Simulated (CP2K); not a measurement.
**C2H5NSi (SMILES C[SiH2]C#N) at PM6**

Aim: the vertical singlet–triplet gap of C2H5NSi at PM6, from 2 runs. 

The results are computed with CP2K 2026.2.

6 further runs of the same task are left out: 4 that didn't finish, 2 set aside as unsound or not needed.

### Step 1. The system as given

C2H5NSi has 9 atoms, charge 0, and is taken as a singlet. SMILES: `C[SiH2]C#N`. The shape is that of a PBE0-D4/def2-TZVP optimisation.

Bond lengths: C1–Si2 1.859 Å, Si2–C3 1.855 Å, C3–N4 1.152 Å, C1–H5 1.092 Å, C1–H6 1.092 Å, C1–H7 1.092 Å, Si2–H8 1.482 Å, Si2–H9 1.482 Å. Some angles: C1–Si2–C3 108.8°, Si2–C3–N4 178.8°, C1–Si2–H8 112.7°, C1–Si2–H9 112.7°, C3–Si2–H8 106.1°, C3–Si2–H9 106.1°, Si2–C1–H5 110.7°, Si2–C1–H6 110.7°, Si2–C1–H7 110.1°, H8–Si2–H9 110.0°.

### Step 2. A single-point energy at PM6

File molecule.xyz:

```xyz
9

C     -0.672000     0.931100    -0.497500
Si    -0.146800    -0.554600     0.488300
C      1.638300    -0.910100     0.129800
N      2.747300    -1.112400    -0.107600
H     -0.554100     0.746100    -1.566800
H     -0.072800     1.803400    -0.229800
H     -1.721900     1.160400    -0.300900
H     -0.893300    -1.779400     0.117000
H     -0.236400    -0.330800     1.950300
```

File gas.inp:

```
&GLOBAL
   PROJECT gas
   RUN_TYPE ENERGY
   PRINT_LEVEL MEDIUM
&END GLOBAL

&FORCE_EVAL
   METHOD Quickstep
   &DFT
      CHARGE 0
      MULTIPLICITY 1
      &QS
         METHOD PM6
         EPS_DEFAULT 1.0E-10
         &SE
            &COULOMB
               CUTOFF [angstrom] 50
               RC_RANGE [angstrom] 0
            &END COULOMB
            &EXCHANGE
               CUTOFF [angstrom] 50
               RC_RANGE [angstrom] 0
            &END EXCHANGE
         &END SE
      &END QS
      &POISSON
         PERIODIC NONE
         POISSON_SOLVER ANALYTIC
      &END POISSON
      &SCF
         SCF_GUESS ATOMIC
         EPS_SCF 1.0E-07
         MAX_SCF 100
         ADDED_MOS 4
         &DIAGONALIZATION
            ALGORITHM STANDARD
         &END DIAGONALIZATION
         &MIXING
            METHOD DIRECT_P_MIXING
            ALPHA 0.4
         &END MIXING
      &END SCF
      ! extra output
      &PRINT
         &MOMENTS
            PERIODIC F
            REFERENCE COM
            MAX_MOMENT 1
         &END MOMENTS
         &MO ON
            ENERGIES T
            OCCUPATION_NUMBERS T
            NDIGITS 6
            &EACH
               QS_SCF 0
            &END EACH
            ADD_LAST NUMERIC
         &END MO
         &HIRSHFELD OFF
         &END HIRSHFELD
      &END PRINT
   &END DFT
   ! structure
   &SUBSYS
      &CELL
         ABC [angstrom] 14.5 13.6 13.5
         PERIODIC NONE
      &END CELL
      &TOPOLOGY
         COORD_FILE_NAME molecule.xyz
         COORD_FILE_FORMAT XYZ
         &CENTER_COORDINATES
         &END CENTER_COORDINATES
      &END TOPOLOGY
   &END SUBSYS
&END FORCE_EVAL
```

Run with:

```console
$ OMP_NUM_THREADS=1 cp2k.psmp gas.inp > gas.out
```

What it wrote:

```text
CP2K| version string:                                       CP2K version 2026.2
[...]
 GLOBAL| Method name                                                        CP2K
[...]
 GLOBAL| Run type                                                         ENERGY
[...]
                             - Atoms:                                          9
[...]
                             - Spherical basis functions:                     26
[...]
 Number of electrons:                                                         22
[...]
     1 P_Mix/Diag. 0.40E+00    0.0     0.91682302       -14.8133555060 -1.48E+01
[...]
    21 DIIS/Diag.  0.56E-07    0.0     0.00000008       -20.7784026745  3.91E-14
  *** SCF run converged in    21 steps ***
  Core-core repulsion energy [eV]:                           1100.16466760898584
  Core Hamiltonian energy [eV]:                              -891.21244535099947
  Two-electron integral energy [eV]:                        -1548.72262671946464
  Electronic energy [eV]:                                   -1665.57375871073168
  Total energy [eV]:                                         -565.40909110174596
  Atomic reference energy [eV]:                               565.73580454996204
  Heat of formation [kcal/mol]:                                 7.53419169684523
[...]
 SE_DIPOLE| Moment [Debye]          3.49743155      -1.19505137      -0.30830232
 SE_DIPOLE| Derivative [a.u.]       0.00000000       0.00000000       0.00000000
 ENERGY| Total FORCE_EVAL ( QS ) energy [hartree]            -20.778402674493769
[...]
```

Wall time 0.22 s (1 thread of Arm Neoverse V2, shared host).

### Step 3. The triplet, same level

molecule.xyz is that of step 2.

File calc.inp:

```
&GLOBAL
  PROJECT calc
  RUN_TYPE ENERGY
  PRINT_LEVEL MEDIUM
&END GLOBAL

&FORCE_EVAL
  METHOD Quickstep
  &DFT
    CHARGE 0
    MULTIPLICITY 3
    UKS T
    # Quickstep
    &QS
      METHOD PM6
      EPS_DEFAULT 1.0E-10
      &SE
        &COULOMB
          CUTOFF [angstrom] 50
          RC_RANGE [angstrom] 0
        &END COULOMB
        &EXCHANGE
          CUTOFF [angstrom] 50
          RC_RANGE [angstrom] 0
        &END EXCHANGE
      &END SE
    &END QS
    &POISSON
      PERIODIC NONE
      POISSON_SOLVER ANALYTIC
    &END POISSON
    &SCF
      SCF_GUESS ATOMIC
      EPS_SCF 1.0E-07
      MAX_SCF 100
      ADDED_MOS 4
      &DIAGONALIZATION
        ALGORITHM STANDARD
      &END DIAGONALIZATION
      &MIXING
        METHOD DIRECT_P_MIXING
        ALPHA 0.4
      &END MIXING
    &END SCF
    &PRINT
      &MOMENTS
        PERIODIC F
        REFERENCE COM
        MAX_MOMENT 1
      &END MOMENTS
      &MO ON
        ENERGIES T
        OCCUPATION_NUMBERS T
        NDIGITS 6
        &EACH
          QS_SCF 0
        &END EACH
        ADD_LAST NUMERIC
      &END MO
      &HIRSHFELD OFF
      &END HIRSHFELD
    &END PRINT
  &END DFT
  # atoms, cell and kinds
  &SUBSYS
    &CELL
      ABC [angstrom] 14.5 13.6 13.5
      PERIODIC NONE
    &END CELL
    &TOPOLOGY
      COORD_FILE_NAME molecule.xyz
      COORD_FILE_FORMAT XYZ
      &CENTER_COORDINATES
      &END CENTER_COORDINATES
    &END TOPOLOGY
  &END SUBSYS
&END FORCE_EVAL
```

Run with:

```console
$ OMP_NUM_THREADS=1 cp2k.psmp calc.inp > calc.out
```

What it wrote:

```text
CP2K| version string:                                       CP2K version 2026.2
[...]
 GLOBAL| Method name                                                        CP2K
[...]
 GLOBAL| Run type                                                         ENERGY
[...]
                             - Atoms:                                          9
[...]
                             - Spherical basis functions:                     26
[...]
 Number of electrons:                                                         12
[...]
     1 P_Mix/Diag. 0.40E+00    0.0     0.45417464       -14.8133555060 -1.48E+01
[...]
    48 DIIS/Diag.  0.60E-07    0.0     0.00000009       -20.5832639504 -1.21E-13
  *** SCF run converged in    48 steps ***
  Core-core repulsion energy [eV]:                           1100.16466760898584
  Core Hamiltonian energy [eV]:                              -881.35928877139622
  Two-electron integral energy [eV]:                        -1557.80895042769066
  Electronic energy [eV]:                                   -1660.26376398524144
  Total energy [eV]:                                         -560.09909637625572
  Atomic reference energy [eV]:                               565.73580454996204
  Heat of formation [kcal/mol]:                               129.98558875294435
[...]
 SE_DIPOLE| Moment [Debye]          4.38447469      -3.98805791       1.58073217
 SE_DIPOLE| Derivative [a.u.]       0.00000000       0.00000000       0.00000000
 ENERGY| Total FORCE_EVAL ( QS ) energy [hartree]            -20.583263950440571
[...]
```

It took 0.3 s on 1 thread of Arm Neoverse V2, shared host.

### Step 4. Outcome

Level: PM6.

```
                                        quantity           value
                           singlet: total energy    -20.77840 Eh
                          singlet: dipole moment          3.71 D
                            singlet: HOMO energy       -11.37 eV
                            singlet: LUMO energy        -0.07 eV
                          singlet: HOMO–LUMO gap        11.30 eV
                      singlet: heat of formation    7.5 kcal/mol
                           triplet: total energy    -20.58326 Eh
                          triplet: dipole moment          6.13 D
     triplet: HOMO energy (highest over α and β)        -5.91 eV
      triplet: LUMO energy (lowest over α and β)        -4.66 eV
                      triplet: heat of formation  130.0 kcal/mol
vertical energy of the triplet above the singlet        5.310 eV
```

What this shows: At this shape the triplet lies 5.31 eV (122 kcal/mol) above the singlet.
